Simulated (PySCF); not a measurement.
# CH7GeSi (SMILES [CH3][GeH][SiH3]): levels of theory compared

We compute a comparison of 6 runs (UHF/STO-3G, UHF/3-21G, UHF/def2-SVP, UPBE/3-21G, UB3LYP/6-31G*, UBLYP/def2-SVP) of CH7GeSi. Input form: a Python script.

The results are computed with PySCF 2.14.0.

## Step 1: Starting point

CH7GeSi: 10 atoms, total charge 0, spin state doublet. As SMILES, `[CH3][GeH][SiH3]`. The shape is that of a PBE0-D4/def2-TZVP optimisation.

Bond lengths: C1–Ge2 1.964 Å, Ge2–Si3 2.374 Å, C1–H4 1.090 Å, C1–H5 1.093 Å, C1–H6 1.090 Å, Ge2–H7 1.548 Å, Si3–H8 1.487 Å, Si3–H9 1.488 Å, Si3–H10 1.492 Å. Some angles: C1–Ge2–Si3 114.6°, C1–Ge2–H7 109.9°, Si3–Ge2–H7 112.7°, Ge2–C1–H4 110.1°, Ge2–C1–H5 109.8°, Ge2–C1–H6 110.3°, Ge2–Si3–H8 109.4°, Ge2–Si3–H9 108.9°, Ge2–Si3–H10 113.1°, H4–C1–H5 108.7°.

## Step 2: Energy and forces at UHF/STO-3G (run 1)

Contents of input.py:

```python
from pyscf import gto

mol = gto.M(
    atom=[
    ('C', (-1.028200, 1.294700, -0.763800)),
    ('Ge', (-0.242400, -0.504200, -0.827300)),
    ('Si', (0.885800, -1.160700, 1.156100)),
    ('H', (-1.599600, 1.486400, -1.672500)),
    ('H', (-0.235700, 2.042800, -0.684100)),
    ('H', (-1.688700, 1.388300, 0.098200)),
    ('H', (0.639300, -0.650700, -2.090900)),
    ('H', (1.389200, -2.550800, 1.000400)),
    ('H', (-0.074300, -1.121100, 2.291700)),
    ('H', (2.037700, -0.275900, 1.495300)),
],
    max_memory=1860,
    verbose=3,
    spin=1,
    basis='sto-3g',
)

calc0 = mol.UHF()
calc0.conv_tol = 1e-10
calc0.kernel()
if not calc0.converged:
    calc0 = calc0.newton().run(calc0.mo_coeff, calc0.mo_occ)

e_final = calc0.e_tot
print('E = %.10f Eh' % e_final)
grad = calc0.nuc_grad_method().kernel()
calc0.analyze()
```

Launch:

```
$ OMP_NUM_THREADS=1 python input.py
```

The log of the run:

```text
converged SCF energy = -2378.82334484723  <S^2> = 0.754642  2S+1 = 2.0046366
E = -2378.8233448472 Eh
--------------- UHF gradients ---------------
         x                y                z
0 C    -0.0146772250     0.0198695156     0.0004814217
1 Ge    -0.0209936672    -0.0033624173     0.0186031018
2 Si    -0.0036855566     0.0006961369    -0.0084318010
[... 6 lines of this table left out ...]
9 H     0.0259020439     0.0206776142     0.0074963890
----------------------------------------------
**** MO energy ****
                             alpha | beta                alpha | beta
MO #1   energy= -400.471845621191  | -400.469482822962  occ= 1 | 1
MO #2   energy= -67.9563646892135  | -67.9564559294329  occ= 1 | 1
MO #3   energy= -50.3187597958074  | -50.3162637781742  occ= 1 | 1
[... 35 lines of this table left out ...]
MO #39  energy= 0.756842684400488  | 0.757444240970115  occ= 0 | 0

To work with the spin densities directly, `use mulliken_meta_spin()` only printing them here.

 ** Mulliken spin pop alpha/beta on meta-lowdin orthogonal AOs **
 ** Mulliken Spin Density (per atom)  **
spin density of  0 C =     -0.03295
spin density of  1 Ge =      1.02248
spin density of  2 Si =     -0.01315
spin density of  3 H =      0.00311
spin density of  4 H =      0.01828
spin density of  5 H =      0.00229
spin density of  6 H =     -0.02213
spin density of  7 H =     -0.00227
spin density of  8 H =     -0.00214
spin density of  9 H =      0.02648
 ** Mulliken pop alpha/beta on meta-lowdin orthogonal AOs **
 ** Mulliken atomic charges   ( Nelec_alpha | Nelec_beta ) **
charge of  0C =     -0.22287  (     3.09496      3.12791 )
charge of  1Ge =      0.22292  (    16.39978     15.37730 )
charge of  2Si =      0.45616  (     6.76534      6.77850 )
[... 6 lines of this table left out ...]
charge of  9H =     -0.14009  (     0.58328      0.55681 )
Dipole moment(X, Y, Z, Debye): -0.24347, -0.22611, -0.02531
```

It took 3.3 s on 1 thread of Intel Xeon Platinum 8259CL at 2.50GHz (Skylake/Cascade Lake), shared host; peak memory 0.12 GiB.

## Step 3: Energy and gradient at UHF/3-21G (run 2)

Contents of input.py:

```python
from pyscf import gto, scf

molecule = gto.Mole()
molecule.atom = [
    ('C', (-1.028200, 1.294700, -0.763800)),
    ('Ge', (-0.242400, -0.504200, -0.827300)),
    ('Si', (0.885800, -1.160700, 1.156100)),
    ('H', (-1.599600, 1.486400, -1.672500)),
    ('H', (-0.235700, 2.042800, -0.684100)),
    ('H', (-1.688700, 1.388300, 0.098200)),
    ('H', (0.639300, -0.650700, -2.090900)),
    ('H', (1.389200, -2.550800, 1.000400)),
    ('H', (-0.074300, -1.121100, 2.291700)),
    ('H', (2.037700, -0.275900, 1.495300)),
]
molecule.verbose = 4
molecule.spin = 1
molecule.max_memory = 1860
molecule.basis = '3-21g'
molecule.build()

mf = scf.UHF(molecule)
mf.conv_tol = 1e-10
mf.kernel()
if not mf.converged:
    mf = mf.newton().run(mf.mo_coeff, mf.mo_occ)

energy = mf.e_tot
print('E(%s) = %.9f' % ('HF', energy))
grad = mf.nuc_grad_method().kernel()
mf.analyze()
```

Launch:

```
$ OMP_NUM_THREADS=1 python input.py
```

The log of the run:

```text
PySCF version 2.14.0

[... 98 lines left out ...]
converged SCF energy = -2394.41832024057  <S^2> = 0.75524695  2S+1 = 2.0052401
[... 14 lines left out ...]
Nuclear Repulsion Energy =             248.551755583776071
[... 1 line left out ...]
Two-electron Energy =                 1191.109746905936390
[... 1 line left out ...]
DFT Exchange-Correlation Energy =     -105.392409874168152
[... 4 lines left out ...]
MO #2   energy= -68.2830720345426  | -68.2831176370527  occ= 1 | 1
[... 2 lines left out ...]
MO #58  energy= 1.95635354527901   | 1.95882495770439   occ= 0 | 0
[... 87 lines left out ...]
Dipole moment(X, Y, Z, Debye): -0.53012,  0.60848, -0.24785
```

Run time: 3.6 s. Hardware: 1 thread of Intel Xeon Platinum 8259CL at 2.50GHz (Skylake/Cascade Lake), shared host; peak memory 0.13 GiB.

Runs 3 to 5 aren't shown in full; the table further down has their settings and results.

## Step 4: Energy and forces at UBLYP/def2-SVP (run 6)

Contents of job.py:

```python
import pyscf.grad
from pyscf import gto, dft

mol = gto.M(
    atom='''
C     -1.943016     2.446628    -1.443373
Ge    -0.458070    -0.952800    -1.563370
Si     1.673919    -2.193405     2.184712
H     -3.022806     2.808889    -3.160567
H     -0.445408     3.860333    -1.292762
H     -3.191181     2.623507     0.185571
H      1.208102    -1.229645    -3.951228
H      2.625208    -4.820313     1.890482
H     -0.140407    -2.118572     4.330685
H      3.850695    -0.521375     2.825707
''',
    spin=1,
    max_memory=1860,
    unit='bohr',
    verbose=4,
    basis='def2-svp',
)

mf = dft.UKS(mol, xc='blyp')
mf.conv_tol = 1e-10
mf.grids.level = 5
mf.kernel()
if not mf.converged:
    mf = mf.newton().run(mf.mo_coeff, mf.mo_occ)

etot = mf.e_tot
print(f'total energy: {etot:.8f} hartree')
grad = mf.Gradients().kernel()
mf.analyze()
```

Launch:

```
$ OMP_NUM_THREADS=1 python job.py
```

The log of the run:

```text
PySCF version 2.14.0

[... 61 lines left out ...]
WARN: HOMO -0.165753914617798 >= LUMO -0.1657539146178
[... 47 lines left out ...]
total energy: -2408.39385061 hartree
[... 14 lines left out ...]
Nuclear Repulsion Energy =             248.551778273846338
[... 1 line left out ...]
Two-electron Energy =                 1188.903471933813989
[... 1 line left out ...]
DFT Exchange-Correlation Energy =     -107.923974038611092
[... 4 lines left out ...]
MO #2   energy= -65.4639851561649  | -65.4638129169554  occ= 1 | 1
[... 2 lines left out ...]
MO #99  energy= 2.83692358395013   | 2.83789033064033   occ= 0 | 0
[... 128 lines left out ...]
Dipole moment(X, Y, Z, Debye): -0.36500,  0.85993, -0.07944
```

Wall time 56 s (1 thread of Intel Xeon Platinum 8259CL at 2.50GHz (Skylake/Cascade Lake), shared host); peak memory 1 GiB.

## Step 5: All runs side by side

```
run                                level  integration grid   energy (Eh)  dipole moment (D)  HOMO energy (eV)  LUMO energy (eV)  wall time
  1                           UHF/STO-3G                 –  -2378.823345               0.33             -5.84              5.62      3.3 s
  2                            UHF/3-21G                 –  -2394.418320               0.84             -8.09              1.12      3.6 s
  3                         UHF/def2-SVP                 –  -2405.830617               0.79             -8.27              1.23       16 s
  4                           UPBE/3-21G                 5  -2396.402541               1.05             -4.52             -3.20       27 s
  5  UB3LYP/6-31G* (spherical functions)                 5  -2408.537024               0.97             -5.32             -2.73       54 s
  6                       UBLYP/def2-SVP                 5  -2408.393851               0.94             -4.39             -3.34       56 s
```

## Step 6: Outcome

| quantity | value |
| --- | --- |
| run 6: total energy | -2408.39385 Eh |
| run 6: dipole moment | 0.94 D |
| run 6: HOMO energy (highest over α and β) | -4.39 eV |
| run 6: LUMO energy (lowest over α and β) | -3.34 eV |
| run 6: ⟨S²⟩ | 0.751 |
| run 6: largest force on an atom | 0.568 eV/Å |

In words: The dipole moment (its size) runs from 0.33 D (UHF/STO-3G) to 1.05 D (UPBE/3-21G). The two ends differ in method and basis. Totals of different functionals can't be ranked against each other. In run 1 the basis is minimal, so the values are rough. All runs together took 2.7 min, the longest 56 s.
